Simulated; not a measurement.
**MgH6: one candidate of a structure search**

Where does this trial cell of MgH6 go when cell and atoms are let free?

Program: an electronic-structure code. Level of theory: DFT PBE, scalar-relativistic, plane waves, PAW. These are calculated values, not measurements.

## (1) The starting structure

It takes space group P-6m2 (No. 187, hexagonal). Conventional cell: a = 3.223 Å, b = 3.223 Å, c = 6.211 Å, α = 90.00°, β = 90.00°, γ = 120.00°. Mg (site symmetry -6m2) has 6 H at 1.62 Å as nearest neighbours. H (site symmetry 3m) is surrounded by 3 H at 1.96 Å. H (site symmetry -6m2) is surrounded by 6 H at 2.28 Å. Around H (site symmetry mm2) lie 2 H at 1.39 Å and 2 Mg at 1.62 Å.

Coordinates:

```cif
data_structure
_symmetry_space_group_name_H-M 'P-6m2'
_symmetry_Int_Tables_number 187
_cell_length_a 3.2228
_cell_length_b 3.2228
_cell_length_c 6.2107
_cell_angle_alpha 90.000
_cell_angle_beta 90.000
_cell_angle_gamma 120.000
_cell_volume 55.86
loop_
_atom_site_label
_atom_site_type_symbol
_atom_site_symmetry_multiplicity
_atom_site_Wyckoff_symbol
_atom_site_fract_x
_atom_site_fract_y
_atom_site_fract_z
_atom_site_occupancy
Mg1 Mg 1 a 0.00000 0.00000 0.00000 1
H1 H 2 i 0.66667 0.33333 0.71226 1
H2 H 1 b 0.00000 0.00000 0.50000 1
H3 H 3 j 0.52308 0.47692 0.00000 1
```

A structure generator made this guess: random cell by space group and Wyckoff sites (P-6m2, No. 187). Its size is a rough estimate.

## (2) The guess as it stands, on a coarse mesh

Input file input.yaml:

```yaml
crystal:
  lattice:
    - [3.22279764, 0.0, 0.0]
    - [-1.61139882, 2.79102463, 0.0]
    - [0.0, 0.0, 6.21069317]
  atoms:
    - { symbol: Mg, position: [0.0, 0.0, 0.0] }
    - { symbol: H, position: [0.66666667, 0.33333333, 0.71226207] }
    - { symbol: H, position: [0.66666667, 0.33333333, 0.28773793] }
    - { symbol: H, position: [0.0, 0.0, 0.5] }
    - { symbol: H, position: [0.52307873, 0.47692127, 0.0] }
    - { symbol: H, position: [0.52307873, 0.04615747, 0.0] }
    - { symbol: H, position: [0.95384253, 0.47692127, 0.0] }
basis:
  ecutwfc: 420
kpoints:
  mp_grid: { grid: [6, 6, 4] }
hamiltonian:
  xc: pbe
scf:
  occupations: { method: gaussian, width: 0.1 }
  lower_state_search: "off"
output:
  forces: true
  stress: true
  eigenvalues: true
```

Command:

```sh
$ dft run input.yaml --threads 1 --pin off --max-ram 2560MiB --backend cpu --events-out ev --progress --plain --runs-dir out
```

The program printed, cut to the lines that bear on the results:

```text
Warning: RAYON_NUM_THREADS=1 ignored (pool sized by the plan → 1); use --threads N
[...]
Pseudopotentials: kind: paw
Pseudopotential: Mg, paw, valence charge 10, recommended cutoff 420 eV (normal), Mg.paw
Pseudopotential: H, paw, valence charge 1, recommended cutoff 420 eV (normal), H.paw
Functional definition: PBE
[...]
Crystal: 7 atoms, lattice volume = 55.865 Å³
Basis set: ecut = 420 eV, 1089 PW (Γ), exchange–correlation on 48×48×90 points (8 copies of the dense FFT grid, shifted against one another)
Bands: 15, of which v1, the nominal top of the filled ones, is band 8 counted from 1 (7 counted from 0)
Symmetry: 12 space group operations
Space group: P-6m2 (ITA 187), of the structure as read, at distance tolerance 3.8e-5 Å
[...]
  atom   1  Mg    -0.00000000     0.00000000     0.00000000
  atom   2  H      0.00000000    -0.00000000    -0.08331619
  atom   3  H      0.00000000    -0.00000000     0.08331619
  atom   4  H      0.00000000     0.00000000     0.00000000
  atom   5  H     -0.39925471     0.23050981     0.00000000
  atom   6  H      0.00000000    -0.46101962     0.00000000
  atom   7  H      0.39925471     0.23050981     0.00000000
[...]
--- Stress (GPa, compression-positive) ---
       25.758015       0.000000       0.000000
        0.000000      25.758015       0.000000
        0.000000       0.000000     -12.108388
  P = ⅓ Tr σ = 13.1359 GPa (131.359 kbar)
--- Band table (eV; the first three rows and the last of 21) ---
  k-point 0: bands = ["-74.1590", "-40.9279", "-40.9279", "-40.8874", "-10.6193", "-3.3190", "-2.4871", "2.7024", "2.7024", "3.7415", "8.7018", "9.6241", "12.2250", "12.2250", "12.9905"]
[...]
```

It took 4.6 s on 1 thread of AMD EPYC (Zen 3), shared host; peak memory 0.3 GiB.

Read-out: pressure 13.1 GPa, largest force 0.46 eV/Å, gap on this mesh none (metal). A cheap, loose relaxation comes first.

(Part 1 of 4 ends here.)
